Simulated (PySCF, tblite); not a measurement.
# C₃H₆SSeSi: geometry, infrared bands and NMR shifts

Aim: predict the infrared bands and NMR shifts of C₃H₆SSeSi (`C1=C[Se]C[SiH2]S1`).

Computed with tblite 0.8.0 and PySCF 2.14.0, with density-fitted response routines of our own, on a single molecule in the gas phase. Atoms count from 0, in the outputs and in this text.

## Step 1: Starting geometry

12 atoms, charge 0, multiplicity 1; geometry from: force field or distance geometry start.

Bonds of the start (Å): C0–C1 1.31, C1–Se2 1.87, Se2–C3 1.92, C3–Si4 1.88, Si4–S5 2.15, S5–C0 1.82, C0–H6 1.10, C1–H7 1.11, C3–H8 1.10, C3–H9 1.12, Si4–H10 1.47, Si4–H11 1.46.

## Step 2: Optimising the geometry with GFN2-xTB

Job settings and geometry (Å):

```
{"job": {"kind": "relax", "xc": "GFN2-xTB", "basis": "xTB"}, "charge": 0, "multiplicity": 1}
C      1.689100     1.031400     0.215700
C      1.878500    -0.248400     0.393900
Se     0.752000    -1.595100    -0.260500
C     -1.134900    -1.220600    -0.268100
Si    -1.400500     0.576300     0.207200
S      0.239400     1.605600    -0.727700
H      2.396600     1.758100     0.636900
H      2.773400    -0.549200     0.985200
H     -1.512300    -1.361600    -1.293900
H     -1.728800    -1.798800     0.479300
H     -2.675800     1.102500    -0.290400
H     -1.275500     0.699000     1.661200
```

Launch:

```
> OMP_NUM_THREADS=1 python probes_run.py task.json out
```

This one command runs all jobs of the session in turn.

Standard output:

```text
step      E/eV     max force
  0    -478.67901    2.121
  1    -478.82730    1.454
  2    -478.95295    0.841
  3    -479.00656    0.684
  4    -479.06374    0.732
  5    -479.10262    0.591
  6    -479.13189    0.363
  7    -479.15028    0.347
  8    -479.16550    0.301
  9    -479.17813    0.313
 10    -479.18585    0.230
 11    -479.18992    0.132
 12    -479.19272    0.135
 13    -479.19468    0.110
 14    -479.19648    0.118
 15    -479.19821    0.106
 16    -479.19978    0.115
 17    -479.20124    0.107
 18    -479.20285    0.127
 19    -479.20483    0.135
 20    -479.20717    0.139
 21    -479.20986    0.163
 22    -479.21344    0.158
 23    -479.21883    0.262
 24    -479.22541    0.320
 25    -479.23172    0.250
 26    -479.23671    0.165
 27    -479.24072    0.170
 28    -479.24608    0.244
 29    -479.25327    0.298
 30    -479.26090    0.279
 31    -479.26498    0.423
 32    -479.27410    0.246
 33    -479.28230    0.268
 34    -479.29370    0.282
 35    -479.30020    0.200
 36    -479.30416    0.142
 37    -479.30629    0.205
 38    -479.30993    0.218
 39    -479.31318    0.156
 40    -479.31768    0.094
 41    -479.31842    0.090
 42    -479.32066    0.096
 43    -479.32169    0.099
 44    -479.32273    0.083
 45    -479.32330    0.071
 46    -479.32366    0.038
 47    -479.32390    0.036
 48    -479.32415    0.037
 49    -479.32438    0.043
 50    -479.32457    0.035
 51    -479.32470    0.033
 52    -479.32484    0.034
 53    -479.32501    0.034
 54    -479.32519    0.029
 55    -479.32531    0.026
 56    -479.32540    0.025
 57    -479.32549    0.028
 58    -479.32564    0.039
 59    -479.32586    0.046
 60    -479.32612    0.044
 61    -479.32633    0.041
 62    -479.32645    0.026
 63    -479.32653    0.019
 64    -479.32661    0.025
 65    -479.32669    0.022
 66    -479.32676    0.022
 67    -479.32681    0.017
 68    -479.32685    0.016
 69    -479.32689    0.021
 70    -479.32695    0.023
 71    -479.32703    0.024
 72    -479.32710    0.020
 73    -479.32714    0.014
 74    -479.32717    0.013
 75    -479.32720    0.014
 76    -479.32724    0.014
 77    -479.32726    0.009
```

The steps of the relaxation: (not every step is listed)

| step | energy from step 0 (eV) | largest force (eV/Å) |
| --- | --- | --- |
| 0 | 0.0000 | 2.1213 |
| 1 | -0.1483 | 1.4545 |
| 2 | -0.2739 | 0.8411 |
| 3 | -0.3275 | 0.6836 |
| 4 | -0.3847 | 0.7318 |
| 5 | -0.4236 | 0.5907 |
| 6 | -0.4529 | 0.3626 |
| 7 | -0.4713 | 0.3474 |
| 8 | -0.4865 | 0.3013 |
| 14 | -0.5175 | 0.1183 |
| 20 | -0.5282 | 0.1388 |
| 26 | -0.5577 | 0.1648 |
| 32 | -0.5951 | 0.2462 |
| 38 | -0.6309 | 0.2184 |
| 44 | -0.6437 | 0.0833 |
| 50 | -0.6456 | 0.0354 |
| 56 | -0.6464 | 0.0248 |
| 62 | -0.6474 | 0.0260 |
| 68 | -0.6478 | 0.0157 |
| 72 | -0.6481 | 0.0199 |
| 73 | -0.6481 | 0.0140 |
| 74 | -0.6482 | 0.0128 |
| 75 | -0.6482 | 0.0142 |
| 76 | -0.6482 | 0.0144 |
| 77 | -0.6483 | 0.0094 |

Distances of close pairs at the start and the end, largest changes first:

| bond | before (Å) | after (Å) | change (Å) |
| --- | --- | --- | --- |
| C0–S5 | 1.822 | 1.754 | -0.068 |
| Se2–C3 | 1.924 | 1.964 | +0.041 |
| C1–H7 | 1.114 | 1.083 | -0.031 |
| C3–H9 | 1.116 | 1.088 | -0.028 |
| C0–C1 | 1.306 | 1.331 | +0.025 |
| C3–Si4 | 1.878 | 1.896 | +0.019 |
| C1–Se2 | 1.874 | 1.892 | +0.018 |
| C0–H6 | 1.098 | 1.080 | -0.018 |

The end geometry stands in the next job.

## Step 3: Harmonic vibrations with GFN2-xTB

Job settings and geometry (Å):

```
{"job": {"kind": "ir", "xc": "GFN2-xTB", "basis": "xTB"}, "charge": 0, "multiplicity": 1}
C      1.592306     0.969665     0.079138
C      1.781638    -0.306504     0.404953
Se     0.580082    -1.731650     0.727969
C     -1.014967    -1.124674    -0.244626
Si    -1.482883     0.607326     0.369182
S      0.134224     1.912809    -0.170628
H      2.455490     1.600165    -0.078021
H      2.800235    -0.650148     0.537326
H     -0.788494    -1.160052    -1.309899
H     -1.785870    -1.859902    -0.024123
H     -2.614364     1.147818    -0.369988
H     -1.656198     0.594463     1.817410
```

Standard output:

```text
mode    cm-1     km/mol
  1      63.4      6.98
  2     123.0      0.92
  3     191.8      0.18
  4     213.0      5.18
  5     330.9      1.51
  6     446.0     33.65
  7     470.9     22.77
  8     509.6     19.81
  9     536.5     32.90
 10     584.0      9.98
 11     594.9     16.27
 12     660.8     93.70
 13     666.2     24.89
 14     722.2     67.84
 15     743.6    207.59
 16     755.1     47.09
 17     769.4    180.26
 18     838.0      0.56
 19    1006.2     19.05
 20    1107.7      6.87
 21    1192.3      1.90
 22    1256.5     53.65
 23    1406.3      6.13
 24    1584.7     29.89
 25    2304.2    208.24
 26    2334.6    246.98
 27    2968.5      7.73
 28    2997.2     11.66
 29    3023.5      6.09
 30    3060.9      4.14
```

The strongest bands and the atoms that carry them (share of the mass-weighted mode):

| cm⁻¹ | km/mol | atoms |
| --- | --- | --- |
| 661 | 93.7 | H10 35 %, H11 14 %, H7 11 % |
| 722 | 67.8 | H8 21 %, C3 21 %, H9 18 %, H11 14 % |
| 744 | 207.6 | H11 45 %, H10 37 % |
| 755 | 47.1 | C3 37 %, Si4 26 % |
| 769 | 180.3 | C0 24 %, C3 14 % |
| 1256 | 53.6 | H6 56 %, H7 26 % |
| 2304 | 208.2 | H11 96 % |
| 2335 | 247.0 | H10 96 % |

## Step 4: Nuclear shieldings: PBE0/pcSseg-1

Settings changed since step 3:

```diff
@@ -1,2 +1,2 @@
-{"job": {"kind": "ir", "xc": "GFN2-xTB", "basis": "xTB"}, "charge": 0, "multiplicity": 1}
+{"job": {"kind": "nmr", "xc": "PBE0", "basis": "pcSseg-1"}, "charge": 0, "multiplicity": 1}
 C      1.592306     0.969665     0.079138
```

Method: GIAO PBE0/pcSseg-1 NMR shielding, non-relativistic, gas phase.

Standard output:

```text
coarse grid: 50432 points
cycle   1  E = -3206.1495740854  dE = -3.058e-01  |g| = 7.207e-01  |ddm| = 3.612e+00
cycle   2  E = -3206.1503930312  dE = -8.189e-04  |g| = 5.092e-01  |ddm| = 6.753e-01
cycle   3  E = -3206.1768190771  dE = -2.643e-02  |g| = 1.519e-01  |ddm| = 5.094e-01
cycle   4  E = -3206.1817043341  dE = -4.885e-03  |g| = 4.606e-02  |ddm| = 2.111e-01
cycle   5  E = -3206.1822803020  dE = -5.760e-04  |g| = 9.876e-03  |ddm| = 5.354e-02
cycle   6  E = -3206.1823018630  dE = -2.156e-05  |g| = 3.256e-03  |ddm| = 9.943e-03
cycle   7  E = -3206.1823043045  dE = -2.441e-06  |g| = 1.056e-03  |ddm| = 4.242e-03
final grid: 102608 points
cycle   8  E = -3206.1823270777  dE =  5.300e-07  |g| = 1.774e-03  |ddm| = 3.752e-03
cycle   9  E = -3206.1823250888  dE =  1.989e-06  |g| = 3.232e-03  |ddm| = 5.608e-03
cycle  10  E = -3206.1823279634  dE = -2.875e-06  |g| = 2.301e-04  |ddm| = 3.372e-03
cycle  11  E = -3206.1823279767  dE = -1.335e-08  |g| = 2.116e-05  |ddm| = 2.639e-04
cycle  12  E = -3206.1823279768  dE = -8.731e-11  |g| = 7.358e-06  |ddm| = 3.202e-05
converged SCF energy = -3206.1823279768

GIAO shielding tensors (ppm)
atom      isotropic    diamagn.    paramagn.     s11        s22        s33       span
  0 C       58.776     255.764    -196.988    -53.731     69.743    160.315    214.046
  1 C       61.583     253.335    -191.752    -41.081     70.515    155.314    196.394
  2 Se    1608.978    2997.431   -1388.453   1175.975   1683.390   1967.569    791.595
  3 C      183.450     252.012     -68.562    166.070    175.463    208.818     42.748
  4 Si     392.518     878.135    -485.616    357.928    402.329    417.298     59.370
  5 S      625.389    1057.413    -432.024    410.828    665.598    799.742    388.915
  6 H       25.258      28.783      -3.525     20.743     27.185     27.846      7.104
  7 H       25.549      29.116      -3.567     20.798     26.602     29.248      8.450
  8 H       29.588      30.288      -0.699     23.160     26.693     38.912     15.752
  9 H       30.265      29.389       0.876     24.342     27.568     38.886     14.544
 10 H       26.683      27.956      -1.274     22.715     24.089     33.243     10.528
 11 H       26.357      27.833      -1.475     22.818     23.987     32.266      9.448
```

It took 41 s on 1 thread of Arm Neoverse N1, shared host; peak memory 0.73 GiB.

Shifts follow as δ = σ(reference) − σ, with reference shieldings (ppm) from runs at the same level and on the same kind of geometry: 1H TMS 31.72, 13C TMS 186.9, 29Si TMS 349.2, 77Se Me2Se 1758, 33S CS2 504. The references are single molecules in the gas phase. Atoms listed in one row are averaged.

| atoms | environment | σ (ppm) | δ (ppm) |
| --- | --- | --- | --- |
| C0 | alkene CH | 58.8 | 128.1 |
| C1 | alkene CH | 61.6 | 125.3 |
| C3 | sp3 CH2 bonded to Se and Si | 183.5 | 3.5 |
| H6 | hydrogen on an alkene CH | 25.26 | 6.46 |
| H7 | hydrogen on an alkene CH | 25.55 | 6.17 |
| H10, H11 | hydrogen on a silicon bonded to C, S, in a 6-membered ring | 26.52 | 5.20 |
| H8, H9 | hydrogen on an sp3 CH2 bonded to Se and Si | 29.93 | 1.79 |
| Se2 | selenium bonded to 2 C, in a 6-membered ring | 1609 | 149 |
| Si4 | silicon bonded to C, S, 2 H, in a 6-membered ring | 392.5 | -43.4 |
| S5 | sulfur bonded to C, Si, in a 6-membered ring | 625 | -122 |

Charges from the same density, by scheme (e):

| atoms | Mulliken | IAO | Hirshfeld | ESP fit |
| --- | --- | --- | --- | --- |
| C0 | -0.23 | -0.28 | -0.08 | -0.10 |
| C1 | -0.21 | -0.34 | -0.11 | -0.33 |
| Se2 | -0.01 | 0.23 | 0.08 | 0.02 |
| C3 | -0.58 | -0.67 | -0.18 | -0.70 |
| Si4 | 0.66 | 0.70 | 0.31 | 0.56 |
| S5 | -0.20 | -0.11 | -0.07 | -0.25 |

Mayer bond orders: C0–C1 1.80, C1–Se2 1.06, Se2–C3 1.02, C3–Si4 0.86, Si4–S5 0.94, S5–C0 1.08.

Ring of atoms C0, C1, Se2, C3, Si4, S5: NICS(0) -2.6, NICS(1) -1.6, NICS(1)zz 4.9 ppm (means of both faces).

## Step 5: Outcome

| quantity | value |
| --- | --- |
| strongest single infrared mode (GFN2-xTB) | 2335 cm⁻¹, 247 km/mol |
| zero-point energy (GFN2-xTB) | 47.8 kcal/mol |
| 13C shifts against TMS (PBE0/pcSseg-1) | 128.1, 125.3, 3.5 ppm |
| 1H shifts against TMS (PBE0/pcSseg-1, means over atoms taken as alike) | 6.46, 6.17, 5.20, 1.79 ppm |
| 77Se shifts against Me2Se (PBE0/pcSseg-1) | 149 ppm |
| 29Si shifts against TMS (PBE0/pcSseg-1) | -43.4 ppm |
| 33S shifts against CS2 (PBE0/pcSseg-1) | -122 ppm |

Over 77 steps the energy fell by 0.648 eV; of the close pairs, C0–S5 changed most, 1.822 to 1.754 Å. All 30 modes are real, so the xTB geometry is a minimum. The strongest single mode, at 2335 cm⁻¹, moves mainly H10. Unscaled tight-binding wavenumbers are off by several per cent, some by more. Its intensities can rank the bands wrongly. At PBE0/pcSseg-1: The widest tensor belongs to Se2: span 792 ppm, with a paramagnetic part of -1388 ppm. Spin-orbit coupling is left out, which matters for shieldings and couplings at and beside the heavy atoms.
